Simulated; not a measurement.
# CH₅ClGeOS: an energy map over angle C1–O2–Ge3 and dihedral C1–O2–Ge3–S4

How does the energy of CH₅ClGeOS, SMILES C[O][GeH]([SH])[Cl] change over two coordinates at once? A grid of runs gives the map.

The runs use an electronic-structure code; RKS PBE-D4/def2-SVP.

### 1 Starting geometry

SMILES `C[O][GeH]([SH])[Cl]`, 10 atoms, charge 0, spin multiplicity 1.

Atoms are counted from 1 here; the program's logs count them from 0.

Bond lengths: C1–O2 1.421 Å, C1–H6 1.114 Å, C1–H7 1.109 Å, C1–H8 1.116 Å, O2–Ge3 1.791 Å, Ge3–S4 2.233 Å, Ge3–Cl5 2.163 Å, Ge3–H9 1.550 Å, S4–H10 1.363 Å. Angles: O2–C1–H6 112.4°, O2–C1–H7 107.6°, O2–C1–H8 112.6°, H6–C1–H7 108.3°, H6–C1–H8 108.0°, H7–C1–H8 107.8°, C1–O2–Ge3 118.5°, O2–Ge3–S4 111.1°, O2–Ge3–Cl5 102.5°, O2–Ge3–H9 112.8°, S4–Ge3–Cl5 111.9°, S4–Ge3–H9 108.2°, Cl5–Ge3–H9 110.4°, Ge3–S4–H10 92.5°.

Geometry (Å):

```xyz
10

C     0.10099   -0.63391   -1.48332
O    -0.17105   -1.00133   -0.13819
Ge    0.37206    0.09077    1.17369
S    -0.48011    2.13928    0.91987
Cl   -0.39594   -0.88749    2.94316
H    -0.31438    0.36729   -1.74228
H    -0.37584   -1.38906   -2.14110
H     1.19284   -0.62389   -1.71182
H     1.91547    0.21440    1.25193
H    -1.76104    1.67284    0.93096
```

This geometry comes from a loose relaxation at PBE in a small basis, which is not shown.

### 2 Relaxing the molecule

The input, input.yaml:

```yaml
crystal:
  periodic: [false, false, false]
  atoms:
    - { symbol: C, position_ang: [0.100986, -0.633909, -1.483323] }
    - { symbol: O, position_ang: [-0.171045, -1.001327, -0.138186] }
    - { symbol: Ge, position_ang: [0.372056, 0.09077, 1.173688] }
    - { symbol: S, position_ang: [-0.480106, 2.139281, 0.919867] }
    - { symbol: Cl, position_ang: [-0.395942, -0.887488, 2.943163] }
    - { symbol: H, position_ang: [-0.314379, 0.367289, -1.742282] }
    - { symbol: H, position_ang: [-0.375842, -1.389063, -2.141096] }
    - { symbol: H, position_ang: [1.19284, -0.623886, -1.71182] }
    - { symbol: H, position_ang: [1.915473, 0.214398, 1.251928] }
    - { symbol: H, position_ang: [-1.761041, 1.672837, 0.93096] }
basis:
  gaussian: { orbitals: def2-SVP }
hamiltonian:
  xc: pbe
  dispersion: d4
output:
  forces: true
relax:
  f_tol: 0.003
  max_steps: 120
```

Command:

```bash
$ dft run input.yaml --threads 1 --pin off --max-ram 2560MiB --backend cpu --events-out ev --progress --plain --runs-dir out
```

What it wrote, cut to the lines that bear on the results:

```text
Warning: RAYON_NUM_THREADS=1 ignored (pool sized by the plan → 1); use --threads N
[...]
Functional definition: PBE
[...]
1342 factors; their error is unknown
[...]
mean field -83005.00223784 eV, -3050.3775694293 hartree, gradient 5.0e-5 eV, S^2 0.000000; 0 other end points of the search recorded, 0 dependent functions left out
[...]
reference -83005.00227203 eV, -3050.3775706859 hartree; 42, 42 occupied and 79, 79 virtual orbitals, 1342 factors
relax step   1: F+E_penalty+E_count = -83005.26720565 eV  Δ(F+E_penalty+E_count) = +0.000e0 eV  max|allowed force component| = 2.073e-2 eV/Å  Δτ_max = 0.0000 Å  (28 SCF iters, accepted)
[...]
relax step   3: F+E_penalty+E_count = -83005.26727854 eV  Δ(F+E_penalty+E_count) = -3.632e-5 eV  max|allowed force component| = 5.807e-3 eV/Å  Δτ_max = 0.0017 Å  (23 SCF iters, accepted)
[...]
relax step   5: F+E_penalty+E_count = -83005.26724428 eV  Δ(F+E_penalty+E_count) = +8.237e-5 eV  max|allowed force component| = 4.668e-2 eV/Å  Δτ_max = 0.0097 Å  (31 SCF iters, rejected (line search))
[...]
relax step   7: F+E_penalty+E_count = -83005.26741426 eV  Δ(F+E_penalty+E_count) = -4.752e-5 eV  max|allowed force component| = 1.073e-2 eV/Å  Δτ_max = 0.0156 Å  (30 SCF iters, accepted)
[...]
relax step   9: F+E_penalty+E_count = -83005.26743029 eV  Δ(F+E_penalty+E_count) = -1.288e-5 eV  max|allowed force component| = 4.174e-3 eV/Å  Δτ_max = 0.0032 Å  (24 SCF iters, accepted)
[...]
relax step  10: F+E_penalty+E_count = -83005.26743338 eV  Δ(F+E_penalty+E_count) = -3.084e-6 eV  max|allowed force component| = 1.678e-3 eV/Å  Δτ_max = 0.0032 Å  (23 SCF iters, accepted)
1342 factors; their error is unknown
mean field -83005.00232410 eV, -3050.3775725995 hartree, gradient 7.1e-6 eV, S^2 0.000000; 1 other end points of the search recorded, 0 dependent functions left out
[...]
reference -83005.00235830 eV, -3050.3775738563 hartree; 42, 42 occupied and 79, 79 virtual orbitals, 1342 factors
Total energy: -83005.26746758 eV, -3050.3873164424 hartree
Atom 0 at     0.100153    -0.632187    -1.483466 Å, force     0.000137     0.000581    -0.000690 eV/Å
Atom 1 at    -0.145137    -1.007722    -0.135606 Å, force     0.000380     0.001678     0.001429 eV/Å
Atom 2 at     0.379178     0.090943     1.178227 Å, force    -0.000655    -0.001355    -0.001220 eV/Å
Atom 3 at    -0.484447     2.134350     0.909212 Å, force     0.001442     0.000239    -0.000291 eV/Å
Atom 4 at    -0.402038    -0.886644     2.942313 Å, force     0.000147     0.000002     0.000395 eV/Å
Atom 5 at    -0.301447     0.379299    -1.723708 Å, force     0.000250    -0.000394     0.000291 eV/Å
Atom 6 at    -0.408038    -1.371513    -2.136025 Å, force    -0.000058    -0.000067     0.000290 eV/Å
Atom 7 at     1.186199    -0.640966    -1.738571 Å, force     0.000000    -0.000014    -0.000201 eV/Å
Atom 8 at     1.920190     0.226171     1.277052 Å, force    -0.000427    -0.000004    -0.000012 eV/Å
Atom 9 at    -1.761615     1.657171     0.913471 Å, force    -0.001216    -0.000666     0.000011 eV/Å
Dipole moment:     0.095051     0.152512    -0.343558 e Å
```

Wall time 1.8 min (1 thread of Arm Neoverse N1, shared host); peak memory 0.18 GiB.

Step by step:

| step | energy from step 1 (eV) | largest force component (eV/Å) |
| --- | --- | --- |
| 1 | 0.0000 | 0.0207 |
| 2 | 0.0000 | 0.0141 |
| 3 | -0.0001 | 0.0058 |
| 4 | -0.0001 | 0.0076 |
| 5 | 0.0000 | 0.0467 |
| 6 | -0.0002 | 0.0041 |
| 7 | -0.0002 | 0.0107 |
| 8 | -0.0002 | 0.0065 |
| 9 | -0.0002 | 0.0042 |
| 10 | -0.0002 | 0.0017 |

Close pairs (by a distance rule), those that changed most:

| bond | before (Å) | after (Å) | change (Å) |
| --- | --- | --- | --- |
| Ge3–S4 | 2.233 | 2.235 | +0.002 |
| Ge3–H9 | 1.550 | 1.550 | -0.000 |
| C1–H7 | 1.109 | 1.109 | +0.000 |
| C1–O2 | 1.421 | 1.421 | -0.000 |
| O2–Ge3 | 1.791 | 1.791 | -0.000 |
| S4–H10 | 1.363 | 1.363 | +0.000 |
| C1–H8 | 1.116 | 1.116 | +0.000 |
| C1–H6 | 1.114 | 1.114 | +0.000 |

### 3 Plan of the scan

- angle C1–O2–Ge3: 7 values from 74 to 164 °
- dihedral C1–O2–Ge3–S4: 8 values from −180 to 135 °, periodic

Nothing else is relaxed (all other coordinates rigid). Energies count from the relaxed molecule at the same level. Points are written as (first, second).

Below, 3 of the grid's runs; all are launched alike.

### 4 The run at (119°, −45°)

The input, input.yaml:

```yaml
crystal:
  periodic: [false, false, false]
  atoms:
    - { symbol: C, position_ang: [0.10016, -0.632174, -1.483461] }
    - { symbol: O, position_ang: [-0.145137, -1.007722, -0.135606] }
    - { symbol: Ge, position_ang: [0.379178, 0.090943, 1.178227] }
    - { symbol: S, position_ang: [2.450329, 0.847084, 0.814472] }
    - { symbol: Cl, position_ang: [-1.086755, 1.677628, 1.071247] }
    - { symbol: H, position_ang: [-0.30144, 0.379314, -1.723696] }
    - { symbol: H, position_ang: [-0.408028, -1.371494, -2.13603] }
    - { symbol: H, position_ang: [1.186207, -0.64095, -1.738561] }
    - { symbol: H, position_ang: [0.346647, -0.576998, 2.576643] }
    - { symbol: H, position_ang: [2.106359, 1.375338, -0.394457] }
basis:
  gaussian: { orbitals: def2-SVP }
hamiltonian:
  xc: pbe
  dispersion: d4
output:
  forces: true
```

Command:

```bash
$ dft run input.yaml --threads 1 --pin off --max-ram 2560MiB --backend cpu --events-out ev --progress --plain --runs-dir out
```

What it wrote, cut to the lines that bear on the results:

```text
Warning: RAYON_NUM_THREADS=1 ignored (pool sized by the plan → 1); use --threads N
[...]
[... 1 set-up line as earlier in the session ...]
[...]
1342 factors; their error is unknown
[...]
mean field -83005.01433323 eV, -3050.3780139268 hartree, gradient 1.8e-5 eV, S^2 0.000000; 0 other end points of the search recorded, 0 dependent functions left out
[...]
reference -83005.01436640 eV, -3050.3780151457 hartree; 42, 42 occupied and 79, 79 virtual orbitals, 1342 factors
Total energy: -83005.29198909 eV, -3050.3882175914 hartree
Atom 0 at     0.100160    -0.632174    -1.483461 Å, force     0.005084    -0.030273     0.059085 eV/Å
Atom 1 at    -0.145137    -1.007722    -0.135606 Å, force     0.155698    -0.171498     0.087190 eV/Å
Atom 2 at     0.379178     0.090943     1.178227 Å, force     0.160901    -0.149044    -0.021053 eV/Å
Atom 3 at     2.450329     0.847084     0.814472 Å, force    -0.026123     0.035756    -0.007145 eV/Å
Atom 4 at    -1.086755     1.677628     1.071247 Å, force    -0.149675     0.371909     0.060971 eV/Å
Atom 5 at    -0.301440     0.379314    -1.723696 Å, force    -0.069288    -0.004152    -0.005171 eV/Å
Atom 6 at    -0.408028    -1.371494    -2.136030 Å, force    -0.009855     0.023199     0.005294 eV/Å
Atom 7 at     1.186207    -0.640950    -1.738561 Å, force    -0.006013    -0.025527     0.045570 eV/Å
Atom 8 at     0.346647    -0.576998     2.576643 Å, force    -0.083499    -0.083927    -0.241250 eV/Å
Atom 9 at     2.106359     1.375338    -0.394457 Å, force     0.022770     0.033555     0.016510 eV/Å
Dipole moment:     0.150888    -0.047809    -0.202201 e Å
```

Run time: 8.1 s. Hardware: 1 thread of Arm Neoverse N1, shared host; peak memory 0.16 GiB.

Energy on the map's scale: −2.4 kJ/mol.

### 5 The run at (89°, 135°)

The input, input.yaml:

```yaml
crystal:
  periodic: [false, false, false]
  atoms:
    - { symbol: C, position_ang: [0.372494, -0.081182, -1.0798] }
    - { symbol: O, position_ang: [-0.145137, -1.007722, -0.135606] }
    - { symbol: Ge, position_ang: [0.379178, 0.090943, 1.178227] }
    - { symbol: S, position_ang: [-1.221687, 0.320251, 2.720426] }
    - { symbol: Cl, position_ang: [2.117742, -0.924466, 1.968365] }
    - { symbol: H, position_ang: [-0.034974, 0.946141, -0.935991] }
    - { symbol: H, position_ang: [0.079708, -0.432489, -2.09052] }
    - { symbol: H, position_ang: [1.485896, -0.017346, -1.049581] }
    - { symbol: H, position_ang: [0.766813, 1.502977, 0.669631] }
    - { symbol: H, position_ang: [-1.266134, -1.021903, 2.956057] }
basis:
  gaussian: { orbitals: def2-SVP }
hamiltonian:
  xc: pbe
  dispersion: d4
output:
  forces: true
```

Command:

```bash
$ dft run input.yaml --threads 1 --pin off --max-ram 2560MiB --backend cpu --events-out ev --progress --plain --runs-dir out
```

What it wrote, cut to the lines that bear on the results:

```text
Warning: RAYON_NUM_THREADS=1 ignored (pool sized by the plan → 1); use --threads N
[...]
[... 1 set-up line as earlier in the session ...]
[...]
1342 factors; their error is unknown
[...]
mean field -83004.03498285 eV, -3050.3420234640 hartree, gradient 4.6e-5 eV, S^2 0.000000; 0 other end points of the search recorded, 0 dependent functions left out
[...]
reference -83004.03501574 eV, -3050.3420246727 hartree; 42, 42 occupied and 79, 79 virtual orbitals, 1342 factors
Total energy: -83004.30963789 eV, -3050.3521168506 hartree
Atom 0 at     0.372494    -0.081182    -1.079800 Å, force    -0.307302    -0.665107    -2.650986 eV/Å
Atom 1 at    -0.145137    -1.007722    -0.135606 Å, force     0.084006     0.785122     0.323983 eV/Å
Atom 2 at     0.379178     0.090943     1.178227 Å, force    -0.246830    -0.076118     2.579131 eV/Å
Atom 3 at    -1.221687     0.320251     2.720426 Å, force     0.046959    -0.021378     0.010673 eV/Å
Atom 4 at     2.117742    -0.924466     1.968365 Å, force     0.308749    -0.037675     0.166592 eV/Å
Atom 5 at    -0.034974     0.946141    -0.935991 Å, force    -0.054328    -0.077290    -0.597433 eV/Å
Atom 6 at     0.079708    -0.432489    -2.090520 Å, force     0.091287     0.068536    -0.179534 eV/Å
Atom 7 at     1.485896    -0.017346    -1.049581 Å, force     0.087065     0.042063    -0.154105 eV/Å
Atom 8 at     0.766813     1.502977     0.669631 Å, force     0.016644    -0.020915     0.512383 eV/Å
Atom 9 at    -1.266134    -1.021903     2.956057 Å, force    -0.026250     0.002762    -0.010706 eV/Å
Dipole moment:    -0.034774     0.247852    -0.281907 e Å
```

Wall time 7.3 s (1 thread of Arm Neoverse N1, shared host); peak memory 0.16 GiB.

Energy on the map's scale: 92 kJ/mol.

### 6 Point (149°, 0°)

The input, input.yaml:

```yaml
crystal:
  periodic: [false, false, false]
  atoms:
    - { symbol: C, position_ang: [-0.237902, -1.283793, -1.525965] }
    - { symbol: O, position_ang: [-0.145137, -1.007722, -0.135606] }
    - { symbol: Ge, position_ang: [0.379178, 0.090943, 1.178227] }
    - { symbol: S, position_ang: [1.362606, 1.919489, 0.351777] }
    - { symbol: Cl, position_ang: [-1.48685, 0.558354, 2.166883] }
    - { symbol: H, position_ang: [-0.723381, -0.456305, -2.093131] }
    - { symbol: H, position_ang: [-0.856233, -2.196916, -1.646664] }
    - { symbol: H, position_ang: [0.757372, -1.481449, -1.989662] }
    - { symbol: H, position_ang: [1.361168, -0.578725, 2.17322] }
    - { symbol: H, position_ang: [0.264151, 2.245656, -0.387066] }
basis:
  gaussian: { orbitals: def2-SVP }
hamiltonian:
  xc: pbe
  dispersion: d4
output:
  forces: true
```

Command:

```bash
$ dft run input.yaml --threads 1 --pin off --max-ram 2560MiB --backend cpu --events-out ev --progress --plain --runs-dir out
```

What it wrote, cut to the lines that bear on the results:

```text
Warning: RAYON_NUM_THREADS=1 ignored (pool sized by the plan → 1); use --threads N
[...]
[... 1 set-up line as earlier in the session ...]
[...]
1342 factors; their error is unknown
[...]
mean field -83004.73423555 eV, -3050.3677205269 hartree, gradient 3.7e-5 eV, S^2 0.000000; 0 other end points of the search recorded, 0 dependent functions left out
[...]
reference -83004.73426998 eV, -3050.3677217922 hartree; 42, 42 occupied and 79, 79 virtual orbitals, 1342 factors
Total energy: -83004.98998242 eV, -3050.3771190508 hartree
Atom 0 at    -0.237902    -1.283793    -1.525965 Å, force     0.326050     0.555199     0.578359 eV/Å
Atom 1 at    -0.145137    -1.007722    -0.135606 Å, force    -0.003751    -0.444622     0.418732 eV/Å
Atom 2 at     0.379178     0.090943     1.178227 Å, force    -0.031208    -0.217890    -1.178298 eV/Å
Atom 3 at     1.362606     1.919489     0.351777 Å, force     0.019696     0.078984     0.022261 eV/Å
Atom 4 at    -1.486850     0.558354     2.166883 Å, force    -0.112596     0.070633     0.161854 eV/Å
Atom 5 at    -0.723381    -0.456305    -2.093131 Å, force     0.006996    -0.003966     0.023945 eV/Å
Atom 6 at    -0.856233    -2.196916    -1.646664 Å, force    -0.042118    -0.004171     0.004065 eV/Å
Atom 7 at     0.757372    -1.481449    -1.989662 Å, force    -0.024532     0.054248     0.071018 eV/Å
Atom 8 at     1.361168    -0.578725     2.173220 Å, force    -0.142586    -0.092992    -0.117922 eV/Å
Atom 9 at     0.264151     2.245656    -0.387066 Å, force     0.004049     0.004576     0.015987 eV/Å
Dipole moment:     0.123641    -0.088348    -0.316825 e Å
```

It took 8.2 s on 1 thread of Arm Neoverse N1, shared host; peak memory 0.16 GiB.

On the map this point reads 27 kJ/mol.

### 7 Energy over the grid

56 points were computed. Energies in kJ/mol, from the relaxed molecule at the same level:

| dihedral C1–O2–Ge3–S4 (°) ↓, angle C1–O2–Ge3 (°) → | 74 | 89 | 104 | 119 | 134 | 149 | 164 |
| --- | --- | --- | --- | --- | --- | --- | --- |
| 135 | 312 | 92 | 22 | 7 | 14 | 30 | 46 |
| 90 | 259 | 75 | 17 | 4 | 12 | 29 | 45 |
| 45 | 362 | 108 | 20 | 1 | 8 | 26 | 44 |
| 0 | 569 | 192 | 42 | 5 | 9 | 27 | 44 |
| −45 | 393 | 112 | 17 | −2 | 7 | 26 | 43 |
| −90 | 803 | 241 | 47 | 2 | 7 | 26 | 44 |
| −135 | 746 | 243 | 51 | 6 | 9 | 27 | 45 |
| −180 | 324 | 87 | 15 | 1 | 10 | 28 | 45 |

The largest force on an atom (eV/Å) at each point:

| dihedral C1–O2–Ge3–S4 (°) ↓, angle C1–O2–Ge3 (°) → | 74 | 89 | 104 | 119 | 134 | 149 | 164 |
| --- | --- | --- | --- | --- | --- | --- | --- |
| 135 | 7.0 | 2.8 | 1.0 | 0.3 | 0.7 | 1.2 | 1.5 |
| 90 | 6.5 | 2.5 | 0.9 | 0.1 | 0.7 | 1.1 | 1.5 |
| 45 | 7.0 | 3.1 | 1.2 | 0.1 | 0.7 | 1.1 | 1.5 |
| 0 | 8.7 | 4.2 | 1.5 | 0.2 | 0.7 | 1.2 | 1.5 |
| −45 | 7.2 | 3.3 | 1.1 | 0.4 | 0.8 | 1.2 | 1.5 |
| −90 | 20.2 | 5.9 | 1.8 | 0.6 | 0.7 | 1.2 | 1.5 |
| −135 | 16.6 | 5.8 | 1.8 | 0.6 | 0.6 | 1.1 | 1.5 |
| −180 | 7.2 | 3.0 | 1.1 | 0.5 | 0.6 | 1.1 | 1.5 |

### 8 Results

```
                       quantity                                                               value
                   lowest point                                           (119°, −45°), −2.4 kJ/mol
         highest computed point                            (74°, −90°), 806 kJ/mol above the lowest
largest force on an atom (eV/Å)  0.1 at (119°, 45°) to 20.2 at (74°, −90°); 0.4 at the lowest point
        time for the whole task                                     17 min on 1 thread, shared host
```

What this shows: The lowest computed point is at (119°, −45°), −2.4 kJ/mol from the relaxed molecule at the same level. The highest computed point, (74°, −90°), lies 806 kJ/mol above the lowest. Between some neighbouring points the energy changes steeply, from close contacts of the rigid frames or a change of state; the map doesn't tell which.
